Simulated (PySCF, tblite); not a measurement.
# C₂H₂BF: geometry, infrared bands, NMR shifts and spin-spin couplings

Wanted: the infrared bands, NMR shifts and spin-spin couplings of C₂H₂BF (`C#CBF`), by calculation.

The runs use tblite 0.8.0 and PySCF 2.14.0, with density-fitted response routines of our own; the level of theory stands in each step. All values are computed, except where a source is named. Atoms are numbered from 0 throughout.

## (1) The starting structure

6 atoms, charge 0, multiplicity 1; geometry from: force field or distance geometry start.

Bonds of the start (Å): C0–C1 1.21, C1–B2 1.53, B2–F3 1.45, C0–H4 1.05, B2–H5 1.19.

## (2) Geometry optimisation with GFN2-xTB

The job: settings as JSON, then the geometry in Å.

```
{"job": {"kind": "relax", "xc": "GFN2-xTB", "basis": "xTB"}, "charge": 0, "multiplicity": 1}
C      1.496000     0.339400    -0.394100
C      0.371100     0.066700    -0.030100
B     -1.028900    -0.297700     0.457400
F     -1.650000     0.461400     1.519200
H      2.462200     0.586400    -0.713100
H     -1.647400    -1.154300    -0.088000
```

The run is started by

```sh
> OMP_NUM_THREADS=1 python probes_run.py task.json out
```

The driver reads the jobs from task.json and runs them one after another.

**Question.** This job is followed by: GFN2-xTB harmonic vibrations, gas phase; GIAO PBE0/pcSseg-1 NMR shielding, non-relativistic, gas phase; B3LYP/pcJ-1 indirect spin-spin coupling, non-relativistic, gas phase. What will the session give for the following? strongest single infrared mode (GFN2-xTB); zero-point energy (GFN2-xTB); ¹³C shifts against TMS (PBE0/pcSseg-1); ¹H shifts against TMS (PBE0/pcSseg-1); ¹¹B shifts against BF3·OEt2 (PBE0/pcSseg-1); ¹⁹F shifts against CFCl3 (PBE0/pcSseg-1); largest coupling of the table (B3LYP/pcJ-1).

The runs gave:

| quantity | value |
| --- | --- |
| strongest single infrared mode (GFN2-xTB) | 1282 cm⁻¹, 379 km/mol |
| zero-point energy (GFN2-xTB) | 20.6 kcal/mol |
| ¹³C shifts against TMS (PBE0/pcSseg-1) | 108.5, 92.9 ppm |
| ¹H shifts against TMS (PBE0/pcSseg-1) | 4.86, 2.77 ppm |
| ¹¹B shifts against BF3·OEt2 (PBE0/pcSseg-1) | 38.8 ppm |
| ¹⁹F shifts against CFCl3 (PBE0/pcSseg-1) | -2.4 ppm |
| largest coupling of the table (B3LYP/pcJ-1) | ¹J(C,H) C0–H4, 258.8 Hz |

**Reading.** The optimisation took 24 steps and gained 0.280 eV; among the close pairs (by a distance rule), B2–F3 changed most, from 1.445 to 1.316 Å. No mode is imaginary among the 12: a minimum at this level. The strongest single mode, at 1282 cm⁻¹, moves mainly B2. Unscaled tight-binding wavenumbers are off by several per cent, some by more. Its intensities can rank the bands wrongly. At PBE0/pcSseg-1: The widest tensor belongs to F3: span 551 ppm, with a paramagnetic part of -294 ppm. In the run at B3LYP/pcJ-1, the largest coupling of the table is C0–H4, 258.8 Hz, of which the Fermi-contact term gives 259.7 Hz.

Wall times with 6 atoms in the input: PBE0/pcSseg-1 NMR shielding in PySCF, 12 s; B3LYP/pcJ-1 indirect spin-spin coupling in PySCF, 17 s. They ran on one thread of Intel Xeon at 2.5 GHz. The hosts were shared with other jobs.
